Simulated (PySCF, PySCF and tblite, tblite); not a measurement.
# C₃H₁₀BN: a path driven as rotation about a bond, and NMR exchange, part 2 of 2

PySCF and tblite. Atoms count from 0. The steps go on from the part before.

### 7 Shieldings, start: PBE0/pcSseg-1

The job: settings as JSON, then the geometry in Å.

```
{"job": {"kind": "nmr", "xc": "PBE0", "basis": "pcSseg-1", "pop": false}, "charge": 0, "multiplicity": 1}
C      1.892808    -0.585827     0.669190
N      0.918580     0.416433     0.303901
B     -0.382123     0.245648    -0.140220
C     -1.002902    -1.210526    -0.311349
C     -1.249670     1.534916    -0.478313
H      2.204835    -0.464812     1.711026
H      2.782148    -0.513950     0.035679
H      1.460071    -1.574952     0.549020
H      1.288939     1.351320     0.404412
H     -2.029812    -1.182162    -0.666118
H     -1.003021    -1.759401     0.629291
H     -0.433740    -1.807249    -1.022702
H     -0.715651     2.470395    -0.321683
H     -2.151592     1.568499     0.130433
H     -1.583284     1.519659    -1.514479
```

What it wrote:

```text
coarse grid: 11608 points
cycle   1  E = -199.6299621570  dE =  2.918e-01  |g| = 5.019e-01  |ddm| = 3.119e+00
cycle   2  E = -199.6194383117  dE =  1.052e-02  |g| = 5.483e-01  |ddm| = 9.247e-01
cycle   3  E = -199.6971054086  dE = -7.767e-02  |g| = 3.408e-02  |ddm| = 5.005e-01
cycle   4  E = -199.6972236819  dE = -1.183e-04  |g| = 2.454e-02  |ddm| = 3.395e-02
cycle   5  E = -199.6973466133  dE = -1.229e-04  |g| = 4.034e-03  |ddm| = 1.619e-02
cycle   6  E = -199.6973499431  dE = -3.330e-06  |g| = 1.120e-03  |ddm| = 3.364e-03
final grid: 109544 points
cycle   7  E = -199.7225416942  dE = -3.820e-05  |g| = 8.341e-03  |ddm| = 2.409e-02
cycle   8  E = -199.7225380086  dE =  3.686e-06  |g| = 9.306e-03  |ddm| = 1.408e-02
cycle   9  E = -199.7225592886  dE = -2.128e-05  |g| = 6.030e-04  |ddm| = 7.192e-03
cycle  10  E = -199.7225593561  dE = -6.751e-08  |g| = 2.285e-04  |ddm| = 5.013e-04
cycle  11  E = -199.7225593666  dE = -1.052e-08  |g| = 3.695e-05  |ddm| = 1.595e-04
cycle  12  E = -199.7225593669  dE = -2.987e-10  |g| = 1.199e-05  |ddm| = 3.411e-05
converged SCF energy = -199.7225593669

GIAO shielding tensors (ppm)
atom      isotropic    diamagn.    paramagn.     s11        s22        s33       span
  0 C      153.256     244.497     -91.241    131.011    144.342    184.415     53.404
  1 N      148.468     321.252    -172.784     57.466    193.489    194.450    136.984
  2 B       57.841     192.097    -134.256     27.230     33.466    112.826     85.596
  3 C      186.210     252.745     -66.535    179.140    189.568    189.921     10.780
  4 C      177.655     252.524     -74.869    168.717    169.290    194.959     26.242
  5 H       28.856      28.332       0.525     24.210     26.799     35.560     11.350
  6 H       28.856      28.330       0.526     24.207     26.800     35.560     11.353
  7 H       28.623      30.471      -1.848     24.143     29.827     31.898      7.755
  8 H       27.870      33.634      -5.764     20.613     29.164     33.832     13.220
  9 H       31.401      31.426      -0.026     27.177     30.068     36.957      9.780
 10 H       31.491      31.640      -0.149     27.126     29.891     37.455     10.329
 11 H       31.492      31.637      -0.145     27.130     29.890     37.457     10.327
 12 H       31.868      31.968      -0.100     27.718     30.408     37.479      9.761
 13 H       31.241      30.890       0.351     27.639     29.269     36.815      9.176
 14 H       31.241      30.888       0.353     27.640     29.269     36.814      9.174
```

Wall time 7.9 s (1 thread of Arm Neoverse V2, shared host); peak memory 0.6 GiB.

In short: HOMO -7.40 eV, LUMO 1.33 eV; dipole 1.63 D.

### 8 Shieldings, saddle of leg 1: PBE0/pcSseg-1

The job: settings as JSON, then the geometry in Å.

```
{"job": {"kind": "nmr", "xc": "PBE0", "basis": "pcSseg-1", "pop": false}, "charge": 0, "multiplicity": 1}
C      2.001183    -0.133116     0.317449
N      0.697319    -0.204266     0.957348
B     -0.484975    -0.027403     0.098898
C     -1.467760    -1.253240    -0.048075
C     -0.775308     1.330608    -0.669887
H      2.777586    -0.352082     1.051730
H      2.223029     0.842090    -0.143421
H      2.042930    -0.891254    -0.464033
H      0.679576     0.441959     1.739240
H     -2.300274    -1.081725    -0.725159
H     -1.875031    -1.524017     0.924677
H     -0.925602    -2.132938    -0.390310
H     -0.094424     2.141609    -0.419376
H     -1.790719     1.676537    -0.483957
H     -0.707530     1.167238    -1.745125
```

What it wrote:

```text
coarse grid: 11608 points
cycle   1  E = -199.5807292614  dE =  2.562e-01  |g| = 5.306e-01  |ddm| = 3.148e+00
cycle   2  E = -199.5655498919  dE =  1.518e-02  |g| = 5.956e-01  |ddm| = 1.218e+00
cycle   3  E = -199.6514624921  dE = -8.591e-02  |g| = 5.312e-02  |ddm| = 7.132e-01
cycle   4  E = -199.6519229280  dE = -4.604e-04  |g| = 2.413e-02  |ddm| = 6.961e-02
cycle   5  E = -199.6520482690  dE = -1.253e-04  |g| = 3.183e-03  |ddm| = 2.557e-02
cycle   6  E = -199.6520504116  dE = -2.143e-06  |g| = 5.615e-04  |ddm| = 3.387e-03
final grid: 109544 points
cycle   7  E = -199.6763148154  dE = -3.027e-05  |g| = 8.618e-03  |ddm| = 2.181e-02
cycle   8  E = -199.6763104799  dE =  4.335e-06  |g| = 9.713e-03  |ddm| = 1.789e-02
cycle   9  E = -199.6763333535  dE = -2.287e-05  |g| = 6.291e-04  |ddm| = 9.651e-03
cycle  10  E = -199.6763334313  dE = -7.783e-08  |g| = 1.676e-04  |ddm| = 7.855e-04
cycle  11  E = -199.6763334371  dE = -5.774e-09  |g| = 2.762e-05  |ddm| = 1.577e-04
cycle  12  E = -199.6763334373  dE = -1.776e-10  |g| = 5.526e-06  |ddm| = 3.666e-05
converged SCF energy = -199.6763334373

GIAO shielding tensors (ppm)
atom      isotropic    diamagn.    paramagn.     s11        s22        s33       span
  0 C      155.931     244.263     -88.332    128.261    154.516    185.017     56.755
  1 N      216.825     320.799    -103.974    157.652    199.659    293.164    135.512
  2 B       15.152     188.555    -173.403    -56.902      1.253    101.105    158.007
  3 C      170.404     253.649     -83.245    151.163    172.653    187.396     36.233
  4 C      172.338     255.631     -83.293    146.521    177.956    192.539     46.019
  5 H       28.590      28.045       0.545     24.175     26.883     34.712     10.536
  6 H       28.829      29.712      -0.883     23.817     27.765     34.905     11.088
  7 H       29.536      29.964      -0.428     25.163     27.820     35.624     10.461
  8 H       32.507      33.194      -0.687     24.887     30.232     42.400     17.513
  9 H       30.749      31.356      -0.607     27.137     30.135     34.974      7.838
 10 H       31.184      30.574       0.610     27.417     29.601     36.533      9.116
 11 H       31.034      31.271      -0.237     27.618     29.581     35.903      8.285
 12 H       30.914      32.574      -1.660     26.912     30.415     35.415      8.503
 13 H       30.761      31.057      -0.296     27.151     29.750     35.381      8.230
 14 H       30.975      31.530      -0.555     27.698     29.250     35.976      8.278
```

Wall time 7.8 s (1 thread of Arm Neoverse V2, shared host); peak memory 0.65 GiB.

In short: HOMO -6.00 eV, LUMO -0.40 eV; dipole 0.94 D.

### 9 Single-point energy: PBE0/pcSseg-1

The job: settings as JSON, then the geometry in Å.

```
{"job": {"kind": "sp", "xc": "PBE0", "basis": "pcSseg-1", "pop": false}, "charge": 0, "multiplicity": 1}
C      0.585694    -0.448563     2.309803
N      0.717000    -0.196058     0.883595
B     -0.526645    -0.065567     0.107884
C     -1.559386    -1.263925    -0.025551
C     -0.820690     1.317268    -0.593385
H      1.573624    -0.436678     2.772351
H      0.098855    -1.405797     2.553041
H     -0.008985     0.352513     2.747765
H      1.330562    -0.896268     0.480831
H     -2.039751    -1.292666    -1.000998
H     -2.357832    -1.119200     0.703217
H     -1.127684    -2.243725     0.170243
H     -0.438799     2.159140    -0.022212
H     -1.873608     1.485448    -0.805054
H     -0.298393     1.339146    -1.549944
```

What it wrote:

```text
coarse grid: 11608 points
cycle   1  E = -199.5811333199  dE =  2.570e-01  |g| = 5.306e-01  |ddm| = 3.151e+00
cycle   2  E = -199.5658721591  dE =  1.526e-02  |g| = 5.960e-01  |ddm| = 1.223e+00
cycle   3  E = -199.6518780150  dE = -8.601e-02  |g| = 5.354e-02  |ddm| = 7.178e-01
cycle   4  E = -199.6523477380  dE = -4.697e-04  |g| = 2.413e-02  |ddm| = 7.030e-02
cycle   5  E = -199.6524731728  dE = -1.254e-04  |g| = 3.230e-03  |ddm| = 2.589e-02
cycle   6  E = -199.6524753904  dE = -2.218e-06  |g| = 5.613e-04  |ddm| = 3.475e-03
final grid: 109544 points
cycle   7  E = -199.6761045224  dE = -3.163e-05  |g| = 8.337e-03  |ddm| = 2.270e-02
cycle   8  E = -199.6761005742  dE =  3.948e-06  |g| = 9.352e-03  |ddm| = 1.731e-02
cycle   9  E = -199.6761218350  dE = -2.126e-05  |g| = 5.831e-04  |ddm| = 9.180e-03
cycle  10  E = -199.6761219006  dE = -6.559e-08  |g| = 1.755e-04  |ddm| = 7.959e-04
cycle  11  E = -199.6761219070  dE = -6.343e-09  |g| = 2.467e-05  |ddm| = 1.437e-04
cycle  12  E = -199.6761219071  dE = -1.374e-10  |g| = 5.481e-06  |ddm| = 3.568e-05
converged SCF energy = -199.6761219071
```

Run time: 4.1 s. Hardware: 1 thread of Arm Neoverse V2, shared host; peak memory 0.55 GiB.

In short: HOMO -5.99 eV, LUMO -0.39 eV; dipole 0.99 D.

### 10 The path in numbers

The job: settings as JSON, then the geometry in Å.

```
{"job": {"smiles": "CNB(C)C", "charge": 0, "mult": 1, "motion": "rotation", "what": "aminoborane", "atoms": [2, 1], "drives": [{"terms": [["t", [3, 2, 1, 0], 0.25], ["t", [3, 2, 1, 8], 0.25], ["t", [4, 2, 1, 0], 0.25], ["t", [4, 2, 1, 8], 0.25]], "by": 180, "n": 12}], "flip": [2, 1], "study": "path", "level": {"kind": "nmr", "xc": "PBE0", "basis": "pcSseg-1"}, "fields": [80, 250, 270], "first": 1, "seed": 277, "kind": "path"}, "charge": 0, "multiplicity": 1}
C      1.892808    -0.585827     0.669190
N      0.918580     0.416433     0.303901
B     -0.382123     0.245648    -0.140220
C     -1.002902    -1.210526    -0.311349
C     -1.249670     1.534916    -0.478313
H      2.204835    -0.464812     1.711026
H      2.782148    -0.513950     0.035679
H      1.460071    -1.574952     0.549020
H      1.288939     1.351320     0.404412
H     -2.029812    -1.182162    -0.666118
H     -1.003021    -1.759401     0.629291
H     -0.433740    -1.807249    -1.022702
H     -0.715651     2.470395    -0.321683
H     -2.151592     1.568499     0.130433
H     -1.583284     1.519659    -1.514479
```

What it wrote:

```text
stationary points (kcal/mol above the start)
  n  kind          group   xTB      DFT    lowest mode
  0  minimum      Cs       0.00     0.00      84.2
  1  saddle       C1      24.20    28.98    -245.6
  2  saddle       C1      24.25    29.11    -247.3
  3  minimum      Cs       0.00     0.00      86.9

GFN2-xTB energies: T/K, barrier G, reaction G (kcal/mol), k forward, k back (1/s)
 150.00    22.36     0.00   5.45e-20   5.52e-20
 200.00    22.39     0.00    9.8e-12   9.91e-12
 250.00    22.43     0.00   9.01e-07   9.09e-07
 298.15    22.48     0.00    0.00147    0.00148
 350.00    22.55     0.00       0.44      0.442
 400.00    22.62     0.00       26.7       26.8
 500.00    22.78     0.00   8.52e+03   8.53e+03

PBE0/pcSseg-1 + D3(BJ) energies: T/K, barrier G, reaction G (kcal/mol), k forward, k back (1/s)
 150.00    27.14     0.00   5.36e-27   5.43e-27
 200.00    27.17     0.00   5.42e-17   5.48e-17
 250.00    27.21     0.00    5.6e-11   5.64e-11
 298.15    27.26     0.00   4.36e-07   4.39e-07
 350.00    27.33     0.00   0.000434   0.000436
 400.00    27.40     0.00     0.0626     0.0628
 500.00    27.56     0.00       66.9         67
```

Barriers by level (kcal/mol; entropies in cal/(mol K)). Zero-point and thermal terms come from xTB in every row. ΔG‡ leaves symmetry out; the rate counts equivalent paths (a factor of 4) and all 2 saddles; effective ΔG‡, where given, is the barrier that would give that rate by Eyring's equation alone:

```tsv
level	ΔE‡	with zero-point	ΔH‡	ΔS‡	ΔG‡ (298 K)	ΔE of reaction	k at 298 K (1/s)	effective ΔG‡
GFN2-xTB	24.20	22.38	22.24	-0.8	22.48	0.00	0.0015	21.32
PBE0/pcSseg-1 + D3(BJ)	28.98	27.16	27.02	-0.8	27.26	0.00	4.4e-07	26.13
```

Sites that the driver pairs across this motion, and where their lines would merge (no couplings; faster rotations or exchange between molecules can average them sooner):

```tsv
nucleus	sites: shielding (ppm)	proton frequency (MHz)	spread (Hz)	coalescence (K)	lines at 298 K
$^{13}$C	C3: 186.2; C4: 177.7	80	172	533	2
$^{13}$C	C3: 186.2; C4: 177.7	250	538	558	2
$^{13}$C	C3: 186.2; C4: 177.7	270	581	559	2
```

### 11 Summary of results

The summary covers parts 1 to 2.

| quantity | value |
| --- | --- |
| barrier (PBE0/pcSseg-1 + D3(BJ)) | ΔE‡ 29.0, ΔG‡(298 K) 27.3 kcal/mol |
| barrier (GFN2-xTB) | ΔE‡ 24.2 kcal/mol |
| rate at 298 K | 4.4e-07 s⁻¹ |
| end of the path | the start, renumbered or mirrored |
| coalescence of $^{13}$C C3 | 559 K at 270 MHz |

What this shows: The barrier is 29.0 kcal/mol at the DFT level (xTB: 24.2); with thermal terms and the count of paths the DFT value gives a rate of 4.4e-07 s⁻¹ at 298 K. An error of 1.4 kcal/mol changes that rate tenfold. The $^{13}$C lines of C3 and its partners, 581 Hz apart at 270 MHz, merge at 559 K, so by this path alone the exchange at 298 K is slow for them; other paths were not followed.
